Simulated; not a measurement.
# Mg5Zn: which structure is lowest, part 4 of 4

Which of 2 starting structures gives the lowest energy for Mg5Zn? Each is relaxed alike.

DFT PBE, scalar-relativistic, plane waves, PAW. The steps go on from the part before.

## Step 8: The relaxation (candidate B)

The input, input.yaml:

```yaml
crystal:
  lattice:
    - [0.0, 4.0885848654, 4.0885848654]
    - [4.0885848654, 0.0, 4.0885848654]
    - [4.0885848654, 4.0885848654, 0.0]
  atoms:
    - { symbol: Mg, position: [0.1257187886, 0.6247604038, 0.6247604038] }
    - { symbol: Mg, position: [0.6247604038, 0.6247604038, 0.6247604038] }
    - { symbol: Mg, position: [0.6247604038, 0.1257187886, 0.6247604038] }
    - { symbol: Mg, position: [0.6247604038, 0.6247604038, 0.1257187886] }
    - { symbol: Mg, position: [0.25, 0.25, 0.25] }
    - { symbol: Zn, position: [0.0, 0.0, 0.0] }
basis:
  ecutwfc: 420
kpoints:
  mp_grid: { grid: [8, 8, 8] }
hamiltonian:
  xc: pbe
scf:
  occupations: { method: gaussian, width: 0.1 }
output:
  forces: true
  stress: true
  eigenvalues: true
relax:
  adjacent_minimum: "off"
  f_tol: 0.01
  max_steps: 80
  cell: { stress_tol: 0.05 }
```

Command:

```
$ dft run input.yaml --threads 1 --pin off --max-ram 2560MiB --backend cpu --events-out ev --progress --plain --runs-dir out
```

Standard output:

```text
Warning: RAYON_NUM_THREADS=1 ignored (pool sized by the plan → 1); use --threads N
Engine: dft, aarch64-unknown-linux-gnu
Pseudopotentials: kind: paw
Pseudopotential: Mg, paw, valence charge 10, recommended cutoff 420 eV (normal), Mg.paw
Pseudopotential: Zn, paw, valence charge 12, recommended cutoff 420 eV (normal), Zn.paw
Functional definition: PBE
  parameter kappa = 0.804
  parameter beta = 0.06672455060314922
  exchange = pbe_x(kappa = kappa, mu = beta*pi^2/3)
  correlation = pbe_c(beta = beta)
Crystal: 6 atoms, lattice volume = 136.694 Å³
Basis set: ecut = 420 eV, 2685 PW (Γ), exchange–correlation on 80×80×80 points (8 copies of the dense FFT grid, shifted against one another)
Bands: 38, of which v1, the nominal top of the filled ones, is band 31 counted from 1 (30 counted from 0)
Symmetry: 24 space group operations
Space group: F-43m (ITA 216), of the structure as read, at distance tolerance 5.2e-5 Å
k-points: 29 of 512 (time reversal used)
Non-local potential: Mg, projectors of the file, l = 0: 3, l = 1: 2, l = 2: 1
Non-local potential: Zn, projectors of the file, l = 0: 2, l = 1: 2, l = 2: 3, l = 3: 1
PAW form: soft (Blöchl's): semilocal exchange-correlation on the pseudo side does not see the compensation charge
PAW one-centre angular grid: Mg, 110 points (default); XC on 64 Gauss nodes
PAW one-centre angular grid: Zn, 590 points (default); XC on 64 Gauss nodes
Initial density: superposition of atomic densities (neutral atoms: chi_scale 0, normalization atom), corrected by the library's trained network
Initial wavefunctions: pseudopotential atomic-orbital guess
Functional: x = pbe(κ = 0.804, μ = 0.2195149727645171), c = pbe(β = 0.06672455060314922)
SCF iter   1: F=—  HF=-12937.120842 eV  |F-HF|=—  |Δ(HF+E_count)|=         —  Δρ=1.23e-3  dr2=4.64e-3  ethr=1.77e-3  ⟨swp⟩=9.2  Hψ=5211  notcnv=0  defer=1
preconditioner: auto → Resta (q_TF=auto, 2.391 Å⁻¹)  ε∞=5.3  [insulator: Δε(μ)=0.133 eV  Ē_g=7.176 eV  σ=0.100 eV  W_gap=0.63  n_scr=26 (ndim 8)  ℏωp=14.9 eV  f_vac=0.000  D(μ)=1.77/eV (n_scr^D=8)  ε∞_Penn≈5.3]
SCF iter   2: F=—  HF=-12937.120225 eV  |F-HF|=—  |Δ(HF+E_count)|=   6.17e-4  Δρ=7.93e-4  dr2=1.75e-3  ethr=7.49e-6  ⟨swp⟩=2.0  Hψ=1530  notcnv=0  defer=2
SCF iter   3: F=—  HF=-12937.120166 eV  |F-HF|=—  |Δ(HF+E_count)|=   5.85e-5  Δρ=7.69e-4  dr2=5.22e-4  ethr=2.83e-6  ⟨swp⟩=2.0  Hψ=1376  notcnv=0  defer=2
SCF iter   4: F=—  HF=-12937.119828 eV  |F-HF|=—  |Δ(HF+E_count)|=   3.39e-4  Δρ=7.52e-5  dr2=1.38e-5  ethr=8.42e-7  ⟨swp⟩=2.0  Hψ=1353  notcnv=0  defer=2
SCF iter   5: F=—  HF=-12937.119852 eV  |F-HF|=—  |Δ(HF+E_count)|=   2.43e-5  Δρ=3.85e-5  dr2=2.62e-6  ethr=2.22e-8  ⟨swp⟩=2.0  Hψ=1229  notcnv=0  defer=2
SCF iter   6: F=—  HF=-12937.119852 eV  |F-HF|=—  |Δ(HF+E_count)|=   5.16e-7  Δρ=7.62e-6  dr2=1.34e-7  ethr=4.23e-9  ⟨swp⟩=2.5  Hψ=1554  notcnv=0  defer=2
SCF iter   7: F=-12937.119852 eV  HF=-12937.119852 eV  |F-HF|=3.91e-10  |Δ(HF+E_count)|=   3.48e-8  Δρ=1.62e-6  dr2=3.36e-9  ethr=1.61e-10  ⟨swp⟩=8.0  Hψ=4244  notcnv=0
SCF 1 converged in 7 iterations: F = -12937.119852 eV  dr2 = 3.36e-9
relax step   1: F+E_penalty+E_count = -12937.11985168 eV  Δ(F+E_penalty+E_count) = +0.000e0 eV  max|allowed force component| = 3.361e-2 eV/Å  Δτ_max = 0.0000 Å  P = +0.166 GPa  Ω = 136.694 Å³  (7 SCF iters, dr2 threshold 1.00e-7 eV, accepted)
Crystal: 6 atoms, lattice volume = 137.192 Å³
Basis set: ecut = 420 eV, 2733 PW (Γ), exchange–correlation on 80×80×80 points (8 copies of the dense FFT grid, shifted against one another)
Initial density: handed on by an earlier stage of this run
Initial wavefunctions: those handed on with the density
iter 1 solved again at ethr=7.88e-7 eV; its pass at ethr=3.10e-3 eV (dr2=4.89e-4 eV) is discarded
SCF iter   1: F=—  HF=-12937.120554 eV  |F-HF|=—  |Δ(HF+E_count)|=         —  Δρ=2.92e-4  dr2=4.72e-4  ethr=7.88e-7  ⟨swp⟩=2.9  Hψ=4491  notcnv=0
preconditioner: auto → Resta (q_TF=auto, 2.390 Å⁻¹)  ε∞=5.3  [insulator: Δε(μ)=0.123 eV  Ē_g=7.159 eV  σ=0.100 eV  W_gap=0.60  n_scr=26 (ndim 8)  ℏωp=14.9 eV  f_vac=0.000  D(μ)=1.76/eV (n_scr^D=8)  ε∞_Penn≈5.3]
SCF iter   2: F=—  HF=-12937.120434 eV  |F-HF|=—  |Δ(HF+E_count)|=   1.20e-4  Δρ=1.41e-4  dr2=1.04e-4  ethr=7.61e-7  ⟨swp⟩=1.9  Hψ=1165  notcnv=0
SCF iter   3: F=—  HF=-12937.120411 eV  |F-HF|=—  |Δ(HF+E_count)|=   2.32e-5  Δρ=1.30e-4  dr2=1.47e-5  ethr=1.68e-7  ⟨swp⟩=2.0  Hψ=1421  notcnv=0
SCF iter   4: F=—  HF=-12937.120428 eV  |F-HF|=—  |Δ(HF+E_count)|=   1.72e-5  Δρ=1.22e-5  dr2=1.87e-7  ethr=2.37e-8  ⟨swp⟩=2.0  Hψ=1406  notcnv=0
SCF iter   5: F=-12937.120428 eV  HF=-12937.120428 eV  |F-HF|=6.57e-9  |Δ(HF+E_count)|=   5.34e-8  Δρ=2.56e-6  dr2=1.20e-8  ethr=1.14e-10  ⟨swp⟩=5.6  Hψ=4148  notcnv=0
SCF 2 converged in 5 iterations: F = -12937.120428 eV  dr2 = 1.20e-8
relax step   2: F+E_penalty+E_count = -12937.12042835 eV  Δ(F+E_penalty+E_count) = -5.767e-4 eV  max|allowed force component| = 1.982e-2 eV/Å  Δτ_max = 0.0063 Å  P = +0.037 GPa  Ω = 137.192 Å³  energy of the carried Pulay correction = -3.468e-5 eV  (5 SCF iters, dr2 threshold 7.06e-8 eV, accepted)
Crystal: 6 atoms, lattice volume = 137.262 Å³
iter 1 solved again at ethr=7.17e-8 eV; its pass at ethr=3.10e-3 eV (dr2=4.45e-5 eV) is discarded
SCF iter   1: F=—  HF=-12937.120586 eV  |F-HF|=—  |Δ(HF+E_count)|=         —  Δρ=8.92e-5  dr2=4.28e-5  ethr=7.17e-8  ⟨swp⟩=3.0  Hψ=4398  notcnv=0
preconditioner: auto → Resta (q_TF=auto, 2.390 Å⁻¹)  ε∞=5.3  [insulator: Δε(μ)=0.122 eV  Ē_g=7.151 eV  σ=0.100 eV  W_gap=0.59  n_scr=26 (ndim 8)  ℏωp=14.9 eV  f_vac=0.000  D(μ)=1.80/eV (n_scr^D=14)  ε∞_Penn≈5.3]
SCF iter   2: F=—  HF=-12937.120597 eV  |F-HF|=—  |Δ(HF+E_count)|=   1.09e-5  Δρ=4.46e-5  dr2=1.05e-5  ethr=6.90e-8  ⟨swp⟩=1.9  Hψ=1155  notcnv=0
SCF iter   3: F=—  HF=-12937.120600 eV  |F-HF|=—  |Δ(HF+E_count)|=   3.58e-6  Δρ=2.97e-5  dr2=7.66e-7  ethr=1.70e-8  ⟨swp⟩=2.0  Hψ=1421  notcnv=0
SCF iter   4: F=-12937.120600 eV  HF=-12937.120600 eV  |F-HF|=1.08e-8  |Δ(HF+E_count)|=   4.94e-7  Δρ=4.10e-6  dr2=1.37e-8  ethr=3.96e-11  ⟨swp⟩=4.0  Hψ=4113  notcnv=0
SCF 3 converged in 4 iterations: F = -12937.120600 eV  dr2 = 1.37e-8
relax step   3: F+E_penalty+E_count = -12937.12059996 eV  Δ(F+E_penalty+E_count) = -1.716e-4 eV  max|allowed force component| = 1.664e-3 eV/Å  Δτ_max = 0.0022 Å  P = +0.022 GPa  Ω = 137.262 Å³  energy of the carried Pulay correction = -3.961e-5 eV  (4 SCF iters, dr2 threshold 2.46e-8 eV, accepted)
Initial wavefunctions: pseudopotential atomic-orbital guess (no wavefunctions were taken with the density)
iter 1 solved again at ethr=1.58e-8 eV; its pass at ethr=3.10e-3 eV (dr2=9.82e-6 eV) is discarded
SCF iter   1: F=—  HF=-12937.120537 eV  |F-HF|=—  |Δ(HF+E_count)|=         —  Δρ=1.06e-4  dr2=3.29e-7  ethr=1.58e-8  ⟨swp⟩=3.5  Hψ=7773  notcnv=0
preconditioner: auto → Resta (q_TF=auto, 2.390 Å⁻¹)  ε∞=5.3  [insulator: Δε(μ)=0.122 eV  Ē_g=7.150 eV  σ=0.100 eV  W_gap=0.59  n_scr=26 (ndim 8)  ℏωp=14.9 eV  f_vac=0.000  D(μ)=1.79/eV (n_scr^D=14)  ε∞_Penn≈5.3]
SCF iter   2: F=—  HF=-12937.120619 eV  |F-HF|=—  |Δ(HF+E_count)|=   8.18e-5  Δρ=5.35e-5  dr2=9.61e-8  ethr=5.30e-10  ⟨swp⟩=2.0  Hψ=1400  notcnv=0
SCF iter   3: F=—  HF=-12937.120637 eV  |F-HF|=—  |Δ(HF+E_count)|=   1.82e-5  Δρ=7.89e-6  dr2=2.48e-8  ethr=1.55e-10  ⟨swp⟩=2.0  Hψ=1423  notcnv=0
SCF iter   4: F=—  HF=-12937.120637 eV  |F-HF|=—  |Δ(HF+E_count)|=   1.78e-7  Δρ=4.11e-7  dr2=2.29e-10  ethr=4.00e-11  ⟨swp⟩=2.0  Hψ=1381  notcnv=0
SCF iter   5: F=-12937.120637 eV  HF=-12937.120637 eV  |F-HF|=5.46e-12  |Δ(HF+E_count)|=  8.55e-11  Δρ=1.59e-7  dr2=1.71e-11  ethr=1.00e-12  ⟨swp⟩=5.5  Hψ=3724  notcnv=0
SCF 4 converged in 5 iterations: F = -12937.120637 eV  dr2 = 1.71e-11
relax step   4: F+E_penalty+E_count = -12937.12063733 eV  Δ(F+E_penalty+E_count) = -3.737e-5 eV  max|allowed force component| = 1.687e-3 eV/Å  Δτ_max = 0.0000 Å  P = +0.022 GPa  Ω = 137.262 Å³  stress off target by 2.23e-2 GPa  SCF on the basis re-selected at this cell (its energy is not comparable with the rows above)  (5 SCF iters)
basis re-selected at this cell: Δ(F+E_penalty+E_count) = -3.737e-5 eV, ΔP = -0.000 GPa vs the last step (what re-selecting the basis moved, of the pressure what is left beyond the Pulay correction that the steps carried, after the strain that the cell walked since its last selection, with what the two solves' SCF thresholds leave and, on support functions, any second-order correction that the steps lacked; it is no measure of the basis error at this ecutwfc). This SCF's stress stands 2.23e-2 GPa from its target on what of the cell is left free (relax.cell.stress_tol is 5.00e-2 GPa) and its largest allowed force component is 1.69e-3 eV/Å (relax.f_tol is 1.00e-2 eV/Å): within both
SCF converged after 5 iterations
Free energy (F): -12937.120637 eV
Harris-Foulkes:  -12937.120637 eV  (|F-HF|=5.46e-12)
Internal energy: -12937.111676 eV  (E = F + TS)
E sigma→0 (E₀):  -12937.116157 eV
Entropy (-TS):   -0.008962 eV (-1.494 meV/atom)
Fermi energy:    5.697143 eV
--- Per-component energies (eV) ---
  E_band       = -1791.150882
  E_kinetic    = 503.579459
  E_local      = -9971.876552  (includes V_loc(G=0)·N_el)
  E_nonlocal   = 1090.921456
  E_hartree    = 3677.486736
  E_xc         = -278.120270
  E_vxc        = -233.570219  (∫ρ·V_xc dr)
  E_paw        = -3288.695479  (= ΣΔE_a)
  E_vpaw       = -535.178353  (= ΣTr[D̂ρ^β])
  E_aug_tail   = -0.000379  (compensation charges beyond the density's cutoff)
  E_ewald      = -4670.406647
  E_smearing   = -0.008962  (= −TS)
  E_closure    = -0.000000  (closes the sum)
  Σ components = -12937.120637   (vs F -12937.120637, Δ=0.00e0)
--- Forces (eV/Å), atoms counted from 1 ---
  atom   1  Mg    -0.00168658     0.00168658     0.00168658
  atom   2  Mg    -0.00168658    -0.00168658    -0.00168658
  atom   3  Mg     0.00168658    -0.00168658     0.00168658
  atom   4  Mg     0.00168658     0.00168658    -0.00168658
  atom   5  Mg     0.00000000     0.00000000     0.00000000
  atom   6  Zn    -0.00000000    -0.00000000    -0.00000000
  max |Σ_I F_I| component: 1.28e-16 eV/Å
--- Stress (GPa, compression-positive) ---
        0.022278      -0.000000      -0.000000
       -0.000000       0.022278       0.000000
       -0.000000       0.000000       0.022278
  P = ⅓ Tr σ = 0.0223 GPa (0.223 kbar)
--- Band table (eV; the first three rows and the last of 29) ---
  k-point 0: bands = ["-70.5734", "-70.2514", "-70.2437", "-70.2437", "-70.2437", "-37.3273", "-37.3273", "-37.3273", "-37.0426", "-37.0213", "-37.0213", "-37.0213", "-37.0149", "-37.0149", "-36.9887", "-36.9887", "-36.9887", "-36.9646", "-36.9646", "-36.9646", "-1.3624", "-1.0911", "-1.0911", "-1.0911", "-1.0868", "-1.0868", "4.0871", "4.8683", "5.2046", "5.2046", "5.2046", "5.8852", "5.8852", "5.8852", "7.2381", "7.6085", "7.6085", "7.6085"]
  k-point 1: bands = ["-70.5734", "-70.2511", "-70.2439", "-70.2437", "-70.2437", "-37.3273", "-37.3273", "-37.3273", "-37.0407", "-37.0207", "-37.0205", "-37.0205", "-37.0144", "-37.0144", "-36.9896", "-36.9896", "-36.9887", "-36.9671", "-36.9649", "-36.9649", "-1.2585", "-1.0907", "-1.0903", "-1.0903", "-1.0868", "-1.0868", "3.5369", "4.2756", "5.0043", "5.0043", "5.3861", "6.2721", "6.2721", "6.4509", "6.7151", "6.7151", "7.2890", "8.5143"]
  k-point 2: bands = ["-70.5734", "-70.2506", "-70.2445", "-70.2437", "-70.2437", "-37.3273", "-37.3273", "-37.3273", "-37.0361", "-37.0190", "-37.0190", "-37.0183", "-37.0125", "-37.0125", "-36.9923", "-36.9923", "-36.9887", "-36.9742", "-36.9657", "-36.9657", "-1.1048", "-1.0910", "-1.0910", "-1.0843", "-1.0843", "-0.9315", "2.3577", "4.0036", "4.8068", "4.8068", "5.2858", "5.9286", "5.9286", "6.6776", "7.0770", "7.0770", "8.9644", "9.8068"]
  k-point 28: bands = ["-70.5734", "-70.2475", "-70.2475", "-70.2437", "-70.2437", "-37.3273", "-37.3273", "-37.3273", "-37.0172", "-37.0172", "-37.0143", "-37.0143", "-37.0033", "-37.0031", "-37.0012", "-37.0010", "-36.9922", "-36.9922", "-36.9703", "-36.9703", "-1.1045", "-1.0971", "-1.0891", "-1.0862", "-1.0763", "1.2270", "1.3272", "1.3310", "1.9287", "5.5075", "5.5913", "5.8195", "6.3726", "9.4978", "9.7231", "9.7834", "9.9610", "10.4055"]
--- Relaxed structure (3 steps of the walk, 3 accepted, 1 SCFs on fresh bases) ---
  F+E_penalty+E_count = -12937.12063733 eV   max|allowed force component| = 1.687e-3 eV/Å   (the final SCF, on the basis selected at the relaxed cell)
  cell:  # Å, volume = 137.2624 Å³
    - [9.681206862501623e-34, 4.094244951495902, 4.094244951495902]
    - [4.094244951495902, 1.4776578895397208e-33, 4.094244951495902]
    - [4.094244951495902, 4.094244951495902, 3.8724827450006484e-33]
  atoms:
    - { symbol: Mg, position: [0.1248423886093818, 0.6250525371302063, 0.6250525371302063] }
    - { symbol: Mg, position: [0.6250525371302063, 0.6250525371302063, 0.6250525371302063] }
    - { symbol: Mg, position: [0.6250525371302063, 0.1248423886093818, 0.6250525371302063] }
    - { symbol: Mg, position: [0.6250525371302063, 0.6250525371302063, 0.1248423886093818] }
    - { symbol: Mg, position: [0.25000000000000006, 0.25000000000000006, 0.25000000000000006] }
    - { symbol: Zn, position: [1.0165151182338266e-19, -2.2098154744213608e-20, -8.397298802801156e-20] }
```

Run time: 51 s. Hardware: 1 thread of Arm Neoverse V1, shared host; peak memory 0.41 GiB.

Step by step:

```csv
step,E - E(step 1) (eV/cell),largest force component (eV/Å),pressure (GPa),volume (Å³)
1,0.0000,0.0336,0.17,136.69
2,-0.0006,0.0198,0.04,137.19
3,-0.0007,0.0017,0.02,137.26
4,-0.0008,0.0017,0.02,137.26
```

Step 1 is the start. Step 4 repeats the geometry before it on a plane-wave basis chosen anew for that cell, so its energy need not be comparable with the rows above.

Lengths and angles in the start's conventional setting:

|  | before | after | change |
| --- | --- | --- | --- |
| a (Å) | 8.177 | 8.188 | +0.1 % |
| b (Å) | 8.177 | 8.188 | +0.1 % |
| c (Å) | 8.177 | 8.188 | +0.1 % |
| volume (Å³/atom) | 22.78 | 22.88 | +0.4 % |
| shortest distance (Å) | 2.886 | 2.894 | +0.3 % |
| space group (0.01 Å) | F-43m | F-43m | same |

Forces and stress were held to the start's 24 operations: a distortion of lower symmetry was not tested.

## Step 9: What came out

This closing draws on all 4 parts.

Formation energies count from the elements, computed with the same settings in runs not shown here.

```
candidate                         start  space group at the end  atoms  volume (Å³/atom)  energy above the lowest (meV/atom)  gap on the mesh (eV)  formation energy (eV/atom)
        B   Be5Au type (F-43m, No. 216)                   F-43m      6             22.88                                 0.0                  0.00                      +0.153
        A  CaCu5 type (P6/mmm, No. 191)                  P6/mmm      6             24.92                                98.4                  0.00                      +0.252
```

What this shows: B (F-43m) is lowest, 98 meV/atom under A. Other structures, not tried here, may lie lower. The lowest formation energy here, +0.15 eV/atom, is positive, so the elements lie lower than the structures tried; another structure of the compound can lie lower.
